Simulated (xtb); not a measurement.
# GFN1-xTB run of C3H7InO (SMILES O[C]1([InH2])CC1)

Aim: the vertical ionisation energy of C3H7InO at GFN1-xTB, from 2 runs. 

The results are computed with xtb 6.7.1.

8 further runs of the same task are left out: 8 set aside as unsound or not needed.

### Step 1. The system as given

The species is C3H7InO (12 atoms), meant as a singlet with charge 0. As SMILES, `O[C]1([InH2])CC1`. Geometry: a GFN2-xTB relaxation, a rough one for these elements and not checked as a minimum. This is one conformer, not always the lowest.

Bond lengths: O1–C2 1.409 Å, C2–In3 2.210 Å, C2–C4 1.495 Å, C2–C5 1.498 Å, C4–C5 1.506 Å, O1–H6 0.966 Å, In3–H7 1.752 Å, In3–H8 1.731 Å, C4–H9 1.084 Å, C4–H10 1.084 Å, C5–H11 1.082 Å, C5–H12 1.084 Å. Some angles: O1–C2–In3 100.6°, O1–C2–C4 120.0°, O1–C2–C5 120.0°, In3–C2–C4 128.8°, In3–C2–C5 125.0°, C4–C2–C5 60.4°, C2–C4–C5 59.9°, C2–C5–C4 59.7°, C2–O1–H6 110.0°, C2–In3–H7 121.8°.

### Step 2. Energy and forces at GFN1-xTB

Contents of coord:

```
$coord angs
    -1.5119600    -0.0518100     0.7854700  O
    -0.2540400     0.0104800     0.1544600  C
     0.7317000    -1.7589000     1.0391300  In
     0.3413600     1.3359500    -0.1991500  C
    -0.1568000     0.4178000    -1.2837000  C
    -2.0296100     0.7354100     0.5700300  H
     2.1111000    -2.5249400     0.2769800  H
     0.0691400    -2.4856800     2.4640900  H
    -0.2315100     2.2325400     0.0063600  H
     1.4118700     1.4701100    -0.0970100  H
    -1.0616500     0.6946200    -1.8093100  H
     0.5803900    -0.0755800    -1.9073400  H
$end
```

Run with:

```sh
$ xtb --chrg 0 --json --grad --gfn 1 -- coord > run.log
```

The program printed:

```text
* xtb version 6.7.1
[...]
          :  # basis functions                  40          :
[...]
          :  # electrons                        28          :
[...]
          :  Hamiltonian                  GFN1-xTB          :
[...]
          :  net charge                          0          :
          :  unpaired electrons                  0          :
[...]
   *** convergence criteria satisfied after 10 iterations ***
[...]
         ::                     SUMMARY                     ::
         :::::::::::::::::::::::::::::::::::::::::::::::::::::
         :: total energy             -16.277216862753 Eh    ::
         :: gradient norm              0.037501296979 Eh/a0 ::
         :: HOMO-LUMO gap              5.594501621363 eV    ::
         ::.................................................::
         :: SCC energy               -16.428284146516 Eh    ::
         :: -> electrostatic           0.044902522562 Eh    ::
         :: repulsion energy           0.154824377537 Eh    ::
         :: dispersion energy         -0.003757093775 Eh    ::
         :: halogen bond corr.         0.000000000000 Eh    ::
         :: add. restraining           0.000000000000 Eh    ::
         :: total charge              -0.000000000000 e     ::
         :::::::::::::::::::::::::::::::::::::::::::::::::::::
[...]
        14        2.0000           -0.3837992             -10.4437 (HOMO)
        15                         -0.1782051              -4.8492 (LUMO)
[...]
     #   Z sym  total        # sym  WBO       # sym  WBO       # sym  WBO
 ---------------------------------------------------------------------------
     1   8 O    1.980 --     2 C    0.941     6 H    0.885
     2   6 C    3.806 --     4 C    0.967     5 C    0.963     1 O    0.941
                             3 In   0.670     7 H    0.132     8 H    0.123
     3  49 In   2.214 --     8 H    0.742     7 H    0.724     2 C    0.670
     4   6 C    3.945 --    10 H    0.983     9 H    0.982     5 C    0.970
                             2 C    0.967
     5   6 C    3.943 --    11 H    0.982    12 H    0.982     4 C    0.970
                             2 C    0.963
     6   1 H    0.902 --     1 O    0.885
     7   1 H    0.994 --     3 In   0.724     2 C    0.132     8 H    0.120
     8   1 H    0.998 --     3 In   0.742     2 C    0.123     7 H    0.120
     9   1 H    1.004 --     4 C    0.982
    10   1 H    1.011 --     4 C    0.983
[...]
          | TOTAL ENERGY              -16.277216862753 Eh   |
          | GRADIENT NORM               0.037501296979 Eh/α |
          | HOMO-LUMO GAP               5.594501621363 eV   |
           -------------------------------------------------
[...]
```

Standard error:

```text
normal termination of xtb
```

It took 0.038 s on 1 thread of Intel Xeon Platinum 8375C at 2.90GHz (Ice Lake), shared host.

### Step 3. The doublet cation, same level

Contents of detailed.inp:

```
$chrg 1
$spin 1
$end
```

Contents of in.coord:

```
$coord angs
    -1.5119600    -0.0518100     0.7854700  O
    -0.2540400     0.0104800     0.1544600  C
     0.7317000    -1.7589000     1.0391300  In
     0.3413600     1.3359500    -0.1991500  C
    -0.1568000     0.4178000    -1.2837000  C
    -2.0296100     0.7354100     0.5700300  H
     2.1111000    -2.5249400     0.2769800  H
     0.0691400    -2.4856800     2.4640900  H
    -0.2315100     2.2325400     0.0063600  H
     1.4118700     1.4701100    -0.0970100  H
    -1.0616500     0.6946200    -1.8093100  H
     0.5803900    -0.0755800    -1.9073400  H
$end
```

Run with:

```sh
$ xtb in.coord --input detailed.inp --gfn 1 --grad | tee out.txt
```

The program printed:

```text
* xtb version 6.7.1
[...]
          :  # basis functions                  40          :
[...]
          :  # electrons                        27          :
[...]
          :  Hamiltonian                  GFN1-xTB          :
[...]
          :  net charge                          1          :
          :  unpaired electrons                  1          :
[...]
   *** convergence criteria satisfied after 11 iterations ***
[...]
         ::                     SUMMARY                     ::
         :::::::::::::::::::::::::::::::::::::::::::::::::::::
         :: total energy             -15.792349495029 Eh    ::
         :: gradient norm              0.076329823856 Eh/a0 ::
         :: HOMO-LUMO gap              6.294672213929 eV    ::
         ::.................................................::
         :: SCC energy               -15.943416778791 Eh    ::
         :: -> electrostatic           0.118683765607 Eh    ::
         :: repulsion energy           0.154824377537 Eh    ::
         :: dispersion energy         -0.003757093775 Eh    ::
         :: halogen bond corr.         0.000000000000 Eh    ::
         :: add. restraining           0.000000000000 Eh    ::
         :: total charge               1.000000000000 e     ::
         :::::::::::::::::::::::::::::::::::::::::::::::::::::
[...]
        14        1.0002           -0.5879549             -15.9991 (HOMO)
        15                         -0.3566299              -9.7044 (LUMO)
[...]
     #   Z sym  total        # sym  WBO       # sym  WBO       # sym  WBO
 ---------------------------------------------------------------------------
     1   8 O    2.038 --     2 C    1.026     6 H    0.823
     2   6 C    3.646 --     4 C    1.033     1 O    1.026     5 C    1.014
                             3 In   0.424
     3  49 In   1.932 --     8 H    0.724     7 H    0.692     2 C    0.424
     4   6 C    3.948 --     2 C    1.033     9 H    0.974    10 H    0.967
                             5 C    0.896
     5   6 C    3.943 --     2 C    1.014    11 H    0.974    12 H    0.973
                             4 C    0.896
     6   1 H    0.854 --     1 O    0.823
     7   1 H    0.998 --     3 In   0.692     8 H    0.203
     8   1 H    1.002 --     3 In   0.724     7 H    0.203
     9   1 H    0.997 --     4 C    0.974
    10   1 H    0.999 --     4 C    0.967
[...]
          | TOTAL ENERGY              -15.792349495029 Eh   |
          | GRADIENT NORM               0.076329823856 Eh/α |
          | HOMO-LUMO GAP               6.294672213929 eV   |
           -------------------------------------------------
[...]
```

Standard error:

```text
normal termination of xtb
```

Wall time 0.038 s (1 thread of Intel Xeon Platinum 8375C at 2.90GHz (Ice Lake), shared host).

### Step 4. Outcome

At GFN1-xTB:

```
                                          quantity         value
                     singlet C3H7InO: total energy  -16.27722 Eh
                    singlet C3H7InO: dipole moment        1.84 D
                      singlet C3H7InO: HOMO energy     -10.44 eV
                      singlet C3H7InO: LUMO energy      -4.85 eV
                    singlet C3H7InO: HOMO–LUMO gap       5.59 eV
                singlet C3H7InO: dispersion energy  -9.86 kJ/mol
         singlet C3H7InO: largest force on an atom    1.484 eV/Å
                      doublet cation: total energy  -15.79235 Eh
       doublet cation: HOMO energy (partly filled)     -16.00 eV
                       doublet cation: LUMO energy      -9.70 eV
                 doublet cation: dispersion energy  -9.86 kJ/mol
          doublet cation: largest force on an atom    2.450 eV/Å
vertical ionisation energy (to the doublet cation)     13.194 eV
```

In words: The vertical ionisation energy comes to 13.19 eV (1273 kJ/mol). The largest force (singlet C3H7InO) is 1.48 eV/Å: the shape isn't a stationary point for this species at this level. No empirical shift is applied, and without it xTB methods put this difference several eV too high. Mulliken charges (singlet C3H7InO) run from -0.55 on O1 to +0.40 on In3. Mulliken charges (doublet cation) run from -0.51 on O1 to +0.66 on In3.
